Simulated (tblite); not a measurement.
# C5H11GeNSi2: the cost of one run

The runs use tblite 0.8.0 and PySCF 2.14.0, with density-fitted response routines of our own; the level of theory stands in each step. All values are computed, except where a source is named. Atoms count from 0, in the outputs and in this text.

## 1. The molecule as given

20 atoms, charge 0, multiplicity 1; geometry from: force field or distance geometry start.

Bonds of the start (Å): Si0–N1 1.79, N1–C2 1.44, C2–C3 1.45, C3–C4 1.22, C4–Si5 1.81, Si5–C6 1.82, C6–C7 1.23, C7–Ge8 1.90, Si0–H9 1.46, Si0–H10 1.49, Si0–H11 1.48, N1–H12 1.03, C2–H13 1.12, C2–H14 1.12, Si5–H15 1.49, Si5–H16 1.48, Ge8–H17 1.57, Ge8–H18 1.55, Ge8–H19 1.53.

## 2. Relaxing the molecule with GFN2-xTB

What the job is given:

```
{"job": {"kind": "relax", "xc": "GFN2-xTB", "basis": "xTB"}, "charge": 0, "multiplicity": 1}
Si    -4.026000     1.469900    -0.890100
N     -2.370000     0.894100    -0.553500
C     -2.521000    -0.410200     0.045400
C     -1.205400    -0.945400     0.346100
C     -0.115600    -1.423000     0.630500
Si     1.496600    -2.142600     1.039400
C      2.763900    -0.963000     0.465400
C      3.606100    -0.153700     0.093500
Ge     4.910100     1.088900    -0.511800
H     -4.317100     2.780700    -0.320600
H     -5.025800     0.520700    -0.315300
H     -4.238700     1.396000    -2.353100
H     -1.914300     0.758600    -1.464800
H     -3.087500    -1.070600    -0.657000
H     -3.081800    -0.309400     1.011500
H      1.625300    -2.341100     2.512200
H      1.671400    -3.448800     0.360600
H      6.061000     1.165000     0.547000
H      4.270400     2.498600    -0.538700
H      5.493300     0.645800    -1.859600
```

On the command line:

```bash
OMP_NUM_THREADS=1 python probes_run.py task.json out
```

The driver reads the jobs from task.json and runs them one after another.

Q: Estimate the wall time and peak memory of this first job on 1 thread of Arm Neoverse V1, shared host.

About 1.4 s, with a peak of 0.18 GiB.
